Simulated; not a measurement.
# Hf3Te2: a trial structure relaxed

Where does Hf3Te2 go from the start given, corundum type (R-3c, No. 167)?

Computed with an electronic-structure code (DFT PBE, scalar-relativistic, plane waves, PAW, unless a step's input says otherwise).

**1. The starting structure**

Symmetry: R-3c, No. 167, trigonal system. The conventional cell has a = 6.879 Å, b = 6.879 Å, c = 18.780 Å, α = 90.00°, β = 90.00°, γ = 120.00°. Around Hf (site symmetry 2) lie 4 Te at 2.68 to 2.85 Å. Around Te (site symmetry 3) lie 6 Hf at 2.68 to 2.85 Å.

Coordinates:

```cif
data_structure
_symmetry_space_group_name_H-M 'P 1'
_symmetry_Int_Tables_number 1
_cell_length_a 7.4136
_cell_length_b 7.4136
_cell_length_c 7.4136
_cell_angle_alpha 55.281
_cell_angle_beta 55.281
_cell_angle_gamma 55.281
_cell_volume 256.52
loop_
_atom_site_label
_atom_site_type_symbol
_atom_site_fract_x
_atom_site_fract_y
_atom_site_fract_z
_atom_site_occupancy
Hf1 Hf 0.05625 0.44375 0.75000 1
Hf2 Hf 0.75000 0.05625 0.44375 1
Hf3 Hf 0.44375 0.75000 0.05625 1
Hf4 Hf 0.94375 0.55625 0.25000 1
Hf5 Hf 0.25000 0.94375 0.55625 1
Hf6 Hf 0.55625 0.25000 0.94375 1
Te1 Te 0.85218 0.85218 0.85218 1
Te2 Te 0.64782 0.64782 0.64782 1
Te3 Te 0.14782 0.14782 0.14782 1
Te4 Te 0.35218 0.35218 0.35218 1
```

**2. Quick check of gap, pressure and forces**

Contents of input.yaml:

```yaml
crystal:
  lattice:
    - [3.4393281644, 1.9856970415, 6.2600937452]
    - [-3.4393281644, 1.9856970415, 6.2600937452]
    - [0.0, -3.9713940832, 6.2600937452]
  atoms:
    - { symbol: Hf, position: [0.05625, 0.44375, 0.75] }
    - { symbol: Hf, position: [0.75, 0.05625, 0.44375] }
    - { symbol: Hf, position: [0.44375, 0.75, 0.05625] }
    - { symbol: Hf, position: [0.94375, 0.55625, 0.25] }
    - { symbol: Hf, position: [0.25, 0.94375, 0.55625] }
    - { symbol: Hf, position: [0.55625, 0.25, 0.94375] }
    - { symbol: Te, position: [0.85218, 0.85218, 0.85218] }
    - { symbol: Te, position: [0.64782, 0.64782, 0.64782] }
    - { symbol: Te, position: [0.14782, 0.14782, 0.14782] }
    - { symbol: Te, position: [0.35218, 0.35218, 0.35218] }
basis:
  ecutwfc: 420
kpoints:
  mp_grid: { grid: [3, 3, 3] }
hamiltonian:
  xc: pbe
scf:
  occupations: { method: gaussian, width: 0.1 }
  lower_state_search: "off"
output:
  forces: true
  stress: true
  eigenvalues: true
```

Command:

```console
dft run input.yaml --threads 1 --pin off --max-ram 2560MiB --backend cpu --events-out ev --progress --plain --runs-dir out
```

Output, cut to the lines that bear on the results:

```text
Warning: RAYON_NUM_THREADS=1 ignored (pool sized by the plan → 1); use --threads N
[...]
Pseudopotentials: kind: paw
Pseudopotential: Hf, paw, valence charge 26, recommended cutoff 420 eV (normal), Hf.paw
Pseudopotential: Te, paw, valence charge 16, recommended cutoff 420 eV (normal), Te.paw
Functional definition: PBE
[...]
Crystal: 10 atoms, lattice volume = 256.519 Å³
Basis set: ecut = 420 eV, 5055 PW (Γ), exchange–correlation on 100×100×100 points (8 copies of the dense FFT grid, shifted against one another)
Bands: 132, of which v1, the nominal top of the filled ones, is band 110 counted from 1 (109 counted from 0)
Symmetry: 12 space group operations
Space group: R-3c (ITA 167), of the structure as read, at distance tolerance 6.4e-5 Å
k-points: 6 of 27
[...]
SCF iter   1: F=—  HF=-122245.247526 eV  |F-HF|=—  |Δ(HF+E_count)|=         —  Δρ=4.21e-3  dr2=5.60e-2  ethr=1.77e-3  ⟨swp⟩=5.8  Hψ=2716  notcnv=0  defer=1
[...]
SCF iter   9: F=-122245.241459 eV  HF=-122245.241459 eV  |F-HF|=2.70e-8  |Δ(HF+E_count)|=   4.94e-8  Δρ=3.65e-6  dr2=5.38e-8  ethr=4.55e-11  ⟨swp⟩=9.3  Hψ=3633  notcnv=0
[...]
SCF converged after 9 iterations
Free energy (F): -122245.241459 eV
[...]
E sigma→0 (E₀):  -122245.220854 eV
Entropy (-TS):   -0.041210 eV (-4.121 meV/atom)
Fermi energy:    15.961603 eV
[...]
--- Forces (eV/Å), atoms counted from 1 ---
  atom   1  Hf    -0.74345566     0.00000000     0.00000000
  atom   2  Hf     0.37172783    -0.64385149    -0.00000000
  atom   3  Hf     0.37172783     0.64385149     0.00000000
  atom   4  Hf     0.74345566     0.00000000    -0.00000000
  atom   5  Hf    -0.37172783     0.64385149     0.00000000
  atom   6  Hf    -0.37172783    -0.64385149    -0.00000000
  atom   7  Te    -0.00000000     0.00000000    -0.78366558
  atom   8  Te    -0.00000000    -0.00000000     0.78366558
[...]
--- Stress (GPa, compression-positive) ---
        6.292654       0.000000      -0.000000
        0.000000       6.292654       0.000000
       -0.000000       0.000000       1.169311
  P = ⅓ Tr σ = 4.5849 GPa (45.849 kbar)
--- Band table (eV; the first three rows and the last of 6) ---
[...]
```

Run time: 9.9 s. Hardware: 1 thread of an x86-64 CPU, shared host; peak memory 0.77 GiB.

The probe gives pressure 4.6 GPa, largest force 0.78 eV/Å, gap on this mesh none (metal). Stress or forces are large, so a loose relaxation on a coarse mesh comes first.

**3. A loose first relaxation**

Edit input.yaml of step 2 so:

```diff
@@ -29 +29,6 @@
   eigenvalues: true
+relax:
+  adjacent_minimum: "off"
+  f_tol: 0.04
+  max_steps: 70
+  cell: { stress_tol: 0.4 }
```

Command:

```console
dft run input.yaml --threads 1 --pin off --max-ram 2560MiB --backend cpu --events-out ev --progress --plain --runs-dir out
```

Output:

```text
Warning: RAYON_NUM_THREADS=1 ignored (pool sized by the plan → 1); use --threads N
Engine: dft, x86_64-unknown-linux-gnu
Pseudopotentials: kind: paw
Pseudopotential: Hf, paw, valence charge 26, recommended cutoff 420 eV (normal), Hf.paw
Pseudopotential: Te, paw, valence charge 16, recommended cutoff 420 eV (normal), Te.paw
Functional definition: PBE
  parameter kappa = 0.804
  parameter beta = 0.06672455060314922
  exchange = pbe_x(kappa = kappa, mu = beta*pi^2/3)
  correlation = pbe_c(beta = beta)
Crystal: 10 atoms, lattice volume = 256.519 Å³
Basis set: ecut = 420 eV, 5055 PW (Γ), exchange–correlation on 100×100×100 points (8 copies of the dense FFT grid, shifted against one another)
Bands: 132, of which v1, the nominal top of the filled ones, is band 110 counted from 1 (109 counted from 0)
Symmetry: 12 space group operations
Space group: R-3c (ITA 167), of the structure as read, at distance tolerance 6.4e-5 Å
k-points: 6 of 27
Non-local potential: Hf, projectors of the file, l = 0: 3, l = 1: 2, l = 2: 2, l = 3: 3
Non-local potential: Te, projectors of the file, l = 0: 2, l = 1: 2, l = 2: 2, l = 3: 2
PAW form: soft (Blöchl's): semilocal exchange-correlation on the pseudo side does not see the compensation charge
PAW one-centre angular grid: Hf, 590 points (default); XC on 64 Gauss nodes
PAW one-centre angular grid: Te, 590 points (default); XC on 64 Gauss nodes
Initial density: superposition of atomic densities (neutral atoms: chi_scale 0, normalization atom), corrected by the library's trained network
Initial wavefunctions: pseudopotential atomic-orbital guess
Functional: x = pbe(κ = 0.804, μ = 0.2195149727645171), c = pbe(β = 0.06672455060314922)
SCF iter   1: F=—  HF=-122245.247526 eV  |F-HF|=—  |Δ(HF+E_count)|=         —  Δρ=4.21e-3  dr2=5.60e-2  ethr=1.77e-3  ⟨swp⟩=5.8  Hψ=2716  notcnv=0  defer=1
preconditioner: auto → Kerker (q_TF=auto, 2.659 Å⁻¹)  [metal: Δε(μ)=0.053 eV  Ē_g=11.980 eV  σ=0.100 eV  W_gap=0.29  n_scr=70 (ndim 8)  ℏωp=26.6 eV  f_vac=0.007  D(μ)=8.31/eV (n_scr^D=58)]
SCF iter   2: F=—  HF=-122245.245705 eV  |F-HF|=—  |Δ(HF+E_count)|=   1.82e-3  Δρ=2.64e-3  dr2=2.58e-2  ethr=2.54e-5  ⟨swp⟩=2.0  Hψ=1384  notcnv=0  defer=3
SCF iter   3: F=—  HF=-122245.244608 eV  |F-HF|=—  |Δ(HF+E_count)|=   1.10e-3  Δρ=8.57e-4  dr2=4.22e-3  ethr=1.17e-5  ⟨swp⟩=2.0  Hψ=1097  notcnv=0  defer=3
SCF iter   4: F=—  HF=-122245.241869 eV  |F-HF|=—  |Δ(HF+E_count)|=   2.74e-3  Δρ=4.81e-4  dr2=1.13e-3  ethr=1.92e-6  ⟨swp⟩=2.0  Hψ=1371  notcnv=0  defer=3
SCF iter   5: F=—  HF=-122245.241648 eV  |F-HF|=—  |Δ(HF+E_count)|=   2.21e-4  Δρ=1.93e-4  dr2=9.51e-5  ethr=5.14e-7  ⟨swp⟩=2.0  Hψ=832  notcnv=0  defer=3
SCF iter   6: F=—  HF=-122245.241458 eV  |F-HF|=—  |Δ(HF+E_count)|=   1.90e-4  Δρ=6.63e-5  dr2=1.63e-5  ethr=4.32e-8  ⟨swp⟩=2.0  Hψ=1335  notcnv=0  defer=3
SCF iter   7: F=—  HF=-122245.241460 eV  |F-HF|=—  |Δ(HF+E_count)|=   1.65e-6  Δρ=2.88e-5  dr2=4.05e-6  ethr=7.42e-9  ⟨swp⟩=2.0  Hψ=1330  notcnv=0  defer=3
SCF iter   8: F=—  HF=-122245.241459 eV  |F-HF|=—  |Δ(HF+E_count)|=   2.97e-7  Δρ=8.78e-6  dr2=2.99e-7  ethr=1.84e-9  ⟨swp⟩=2.0  Hψ=1107  notcnv=0  defer=3
SCF iter   9: F=-122245.241459 eV  HF=-122245.241459 eV  |F-HF|=2.70e-8  |Δ(HF+E_count)|=   4.92e-8  Δρ=3.65e-6  dr2=5.38e-8  ethr=4.55e-11  ⟨swp⟩=9.3  Hψ=3633  notcnv=0
SCF 1 converged in 9 iterations: F = -122245.241459 eV  dr2 = 5.38e-8
relax step   1: F+E_penalty+E_count = -122245.24145927 eV  Δ(F+E_penalty+E_count) = +0.000e0 eV  max|allowed force component| = 7.837e-1 eV/Å  Δτ_max = 0.0000 Å  P = +4.585 GPa  Ω = 256.519 Å³  (9 SCF iters, dr2 threshold 1.00e-7 eV, accepted)
[... from here on, the SCF cycles and remarks between the steps are left out ...]
relax step   2: F+E_penalty+E_count = -122245.26895534 eV  Δ(F+E_penalty+E_count) = -2.750e-2 eV  max|allowed force component| = 1.564e0 eV/Å  Δτ_max = 0.1193 Å  P = -2.626 GPa  Ω = 281.683 Å³  energy of the carried Pulay correction = -5.155e-3 eV  (7 SCF iters, dr2 threshold 1.00e-6 eV, accepted)
relax step   3: F+E_penalty+E_count = -122246.15631596 eV  Δ(F+E_penalty+E_count) = -8.874e-1 eV  max|allowed force component| = 1.077e0 eV/Å  Δτ_max = 0.1945 Å  P = -1.177 GPa  Ω = 272.686 Å³  energy of the carried Pulay correction = -3.368e-3 eV  (9 SCF iters, dr2 threshold 1.00e-6 eV, accepted)
relax step   4: F+E_penalty+E_count = -122247.12528589 eV  Δ(F+E_penalty+E_count) = -9.690e-1 eV  max|allowed force component| = 1.150e0 eV/Å  Δτ_max = 0.1958 Å  P = -0.586 GPa  Ω = 266.577 Å³  energy of the carried Pulay correction = -2.120e-3 eV  (10 SCF iters, dr2 threshold 1.00e-6 eV, accepted)
relax step   5: F+E_penalty+E_count = -122248.23968857 eV  Δ(F+E_penalty+E_count) = -1.114e0 eV  max|allowed force component| = 1.215e0 eV/Å  Δτ_max = 0.1948 Å  P = -0.131 GPa  Ω = 262.297 Å³  energy of the carried Pulay correction = -1.228e-3 eV  (10 SCF iters, dr2 threshold 1.00e-6 eV, accepted)
relax step   6: F+E_penalty+E_count = -122248.64964957 eV  Δ(F+E_penalty+E_count) = -4.100e-1 eV  max|allowed force component| = 1.044e0 eV/Å  Δτ_max = 0.1950 Å  P = +0.771 GPa  Ω = 256.357 Å³  energy of the carried Pulay correction = +3.476e-5 eV  (9 SCF iters, dr2 threshold 1.00e-6 eV, accepted)
relax step   7: F+E_penalty+E_count = -122248.98286172 eV  Δ(F+E_penalty+E_count) = -3.332e-1 eV  max|allowed force component| = 2.801e-1 eV/Å  Δτ_max = 0.1044 Å  P = -0.567 GPa  Ω = 251.523 Å³  energy of the carried Pulay correction = +1.084e-3 eV  (8 SCF iters, dr2 threshold 1.00e-6 eV, accepted)
relax step   8: F+E_penalty+E_count = -122249.02158483 eV  Δ(F+E_penalty+E_count) = -3.872e-2 eV  max|allowed force component| = 1.124e-1 eV/Å  Δτ_max = 0.0404 Å  P = +0.205 GPa  Ω = 249.758 Å³  energy of the carried Pulay correction = +1.472e-3 eV  (7 SCF iters, dr2 threshold 1.00e-6 eV, accepted)
relax step   9: F+E_penalty+E_count = -122249.03047736 eV  Δ(F+E_penalty+E_count) = -8.893e-3 eV  max|allowed force component| = 2.065e-3 eV/Å  Δτ_max = 0.0180 Å  P = +0.035 GPa  Ω = 249.915 Å³  energy of the carried Pulay correction = +1.438e-3 eV  (7 SCF iters, dr2 threshold 7.89e-7 eV, accepted)
relax step  10: F+E_penalty+E_count = -122249.03103785 eV  Δ(F+E_penalty+E_count) = -5.605e-4 eV  max|allowed force component| = 2.163e-3 eV/Å  Δτ_max = 0.0000 Å  P = +0.031 GPa  Ω = 249.915 Å³  stress off target by 3.28e-2 GPa  SCF on the basis re-selected at this cell (its energy is not comparable with the rows above)  (6 SCF iters)
basis re-selected at this cell: Δ(F+E_penalty+E_count) = -5.605e-4 eV, ΔP = -0.003 GPa vs the last step (what re-selecting the basis moved, of the pressure what is left beyond the Pulay correction that the steps carried, after the strain that the cell walked since its last selection, with what the two solves' SCF thresholds leave and, on support functions, any second-order correction that the steps lacked; it is no measure of the basis error at this ecutwfc). The dense FFT grid was sized anew with the basis: this SCF ran on 48×48×48 points, the steps before it on 50×50×50, so part of this shift can come from that change (see relax.cell in the input reference). This SCF's stress stands 3.28e-2 GPa from its target on what of the cell is left free (relax.cell.stress_tol is 4.00e-1 GPa) and its largest allowed force component is 2.16e-3 eV/Å (relax.f_tol is 4.00e-2 eV/Å): within both
SCF converged after 6 iterations
Free energy (F): -122249.031038 eV
Harris-Foulkes:  -122249.031038 eV  (|F-HF|=1.16e-9)
Internal energy: -122249.000072 eV  (E = F + TS)
E sigma→0 (E₀):  -122249.015555 eV
Entropy (-TS):   -0.030966 eV (-3.097 meV/atom)
Fermi energy:    16.196830 eV
--- Per-component energies (eV) ---
  E_band       = -1057.114204
  E_kinetic    = 3269.356259
  E_local      = -39490.887239  (includes V_loc(G=0)·N_el)
  E_nonlocal   = -8709.173727
  E_hartree    = 19429.680554
  E_xc         = -2295.977731
  E_vxc        = -2013.340886  (∫ρ·V_xc dr)
  E_paw        = -60212.082235  (= ΣΔE_a)
  E_vpaw       = 7027.576189  (= ΣTr[D̂ρ^β])
  E_aug_tail   = -0.000754  (compensation charges beyond the density's cutoff)
  E_ewald      = -34239.915200
  E_smearing   = -0.030966  (= −TS)
  E_closure    = 0.000000  (closes the sum)
  Σ components = -122249.031038   (vs F -122249.031038, Δ=0.00e0)
--- Forces (eV/Å), atoms counted from 1 ---
  atom   1  Hf     0.00071729     0.00000000     0.00000000
  atom   2  Hf    -0.00035864     0.00062119     0.00000000
  atom   3  Hf    -0.00035864    -0.00062119    -0.00000000
  atom   4  Hf    -0.00071729    -0.00000000    -0.00000000
  atom   5  Hf     0.00035864    -0.00062119    -0.00000000
  atom   6  Hf     0.00035864     0.00062119     0.00000000
  atom   7  Te     0.00000000    -0.00000000     0.00216276
  atom   8  Te    -0.00000000     0.00000000    -0.00216276
  atom   9  Te     0.00000000     0.00000000    -0.00216276
  atom  10  Te     0.00000000    -0.00000000     0.00216276
  max |Σ_I F_I| component: 1.50e-17 eV/Å
--- Stress (GPa, compression-positive) ---
        0.030444       0.000000       0.000000
        0.000000       0.030444      -0.000000
        0.000000      -0.000000       0.032799
  P = ⅓ Tr σ = 0.0312 GPa (0.312 kbar)
--- Band table (eV; the first three rows and the last of 6) ---
  k-point 0: bands = ["-46.0876", "-46.0791", "-46.0589", "-46.0589", "-46.0531", "-46.0531", "-21.5509", "-21.5483", "-21.5388", "-21.5388", "-21.5381", "-21.5381", "-21.5380", "-21.5380", "-21.5364", "-21.5364", "-21.5343", "-21.5331", "-21.5195", "-21.5195", "-21.5189", "-21.5189", "-21.5185", "-21.5185", "-21.5174", "-21.5174", "-15.0338", "-14.9814", "-14.9031", "-14.8814", "-14.8814", "-14.8700", "-14.8700", "-14.7879", "-14.7879", "-14.7794", "-14.6733", "-14.6719", "-14.6719", "-14.5817", "-14.5719", "-14.5719", "-14.5582", "-14.5582", "2.8544", "3.7341", "3.8421", "3.8864", "3.9259", "3.9259", "3.9285", "3.9286", "3.9286", "3.9311", "3.9327", "3.9332", "3.9332", "3.9343", "3.9343", "3.9355", "3.9380", "3.9380", "3.9412", "3.9412", "3.9445", "3.9487", "3.9487", "3.9507", "3.9507", "3.9514", "3.9566", "3.9566", "3.9576", "3.9600", "3.9600", "3.9608", "3.9708", "3.9708", "3.9720", "3.9720", "3.9770", "3.9849", "3.9856", "3.9856", "3.9858", "3.9860", "3.9860", "4.1092", "4.2573", "4.3847", "11.0203", "11.0212", "11.0212", "11.0985", "11.0985", "11.2807", "11.6625", "11.8315", "11.8315", "12.3498", "12.3498", "12.8728", "14.6465", "14.6465", "14.9731", "15.6323", "15.7878", "15.7878", "15.9065", "15.9065", "16.0035", "16.1454", "16.1454", "16.6939", "16.7384", "17.9870", "18.0516", "18.0516", "18.0791", "18.0791", "18.5029", "18.5029", "18.9483", "18.9483", "19.4233", "19.6991", "19.6991", "20.3954", "20.6017", "20.7411", "20.9779", "20.9779"]
[... 3 lines left out ...]
--- Relaxed structure (9 steps of the walk, 9 accepted, 1 SCFs on fresh bases) ---
  F+E_penalty+E_count = -122249.03103785 eV   max|allowed force component| = 2.163e-3 eV/Å   (the final SCF, on the basis selected at the relaxed cell)
  cell:  # Å, volume = 249.9146 Å³
    - [3.6470960324336694, 2.105651876057115, 5.423835763240328]
    - [-3.6470960324336694, 2.105651876057115, 5.423835763240328]
    - [1.8149301121631808e-32, -4.2113037522008705, 5.423835763206693]
  atoms:
    - { symbol: Hf, position: [-0.010530649147613702, 0.5105306491476138, 0.75] }
    - { symbol: Hf, position: [0.75, -0.010530649147613647, 0.5105306491476138] }
    - { symbol: Hf, position: [0.5105306491476138, 0.75, -0.010530649147613702] }
    - { symbol: Hf, position: [1.0105306491476138, 0.48946935085238635, 0.25000000000000006] }
    - { symbol: Hf, position: [0.25000000000000033, 1.010530649147614, 0.4894693508523865] }
    - { symbol: Hf, position: [0.48946935085238613, 0.2499999999999999, 1.0105306491476134] }
    - { symbol: Te, position: [0.8955475026099602, 0.8955475026099602, 0.8955475026099603] }
    - { symbol: Te, position: [0.6044524973900398, 0.6044524973900398, 0.6044524973900399] }
    - { symbol: Te, position: [0.10445249739003974, 0.10445249739003974, 0.1044524973900397] }
    - { symbol: Te, position: [0.3955475026099603, 0.3955475026099603, 0.39554750260996036] }
```

It took 2.1 min on 1 thread of an x86-64 CPU, shared host; peak memory 0.8 GiB.

Relaxation path:

| step | E - E(step 1) (eV/cell) | largest force component (eV/Å) | pressure (GPa) | volume (Å³) |
| --- | --- | --- | --- | --- |
| 1 | 0.0000 | 0.7837 | 4.58 | 256.52 |
| 2 | -0.0275 | 1.5642 | -2.63 | 281.68 |
| 3 | -0.9149 | 1.0770 | -1.18 | 272.69 |
| 4 | -1.8838 | 1.1496 | -0.59 | 266.58 |
| 5 | -2.9982 | 1.2151 | -0.13 | 262.30 |
| 6 | -3.4082 | 1.0437 | 0.77 | 256.36 |
| 7 | -3.7414 | 0.2801 | -0.57 | 251.52 |
| 8 | -3.7801 | 0.1124 | 0.20 | 249.76 |
| 9 | -3.7890 | 0.0021 | 0.03 | 249.91 |
| 10 | -3.7896 | 0.0022 | 0.03 | 249.91 |

Step 1 is the start. Step 10 repeats the geometry before it on a plane-wave basis chosen anew for that cell, so its energy need not be comparable with the rows above.

Lengths and angles in the start's conventional setting:

|  | before | after | change |
| --- | --- | --- | --- |
| a (Å) | 6.879 | 7.294 | +6.0 % |
| b (Å) | 6.879 | 7.294 | +6.0 % |
| c (Å) | 18.780 | 16.272 | -13.4 % |
| volume (Å³/atom) | 25.65 | 24.99 | -2.6 % |
| shortest distance (Å) | 2.681 | 2.857 | +6.6 % |
| space group (0.01 Å) | R-3c | R-3c | same |

Forces and stress were held to the start's 12 operations: a distortion of lower symmetry was not tested.

[end of part 1 of 2]
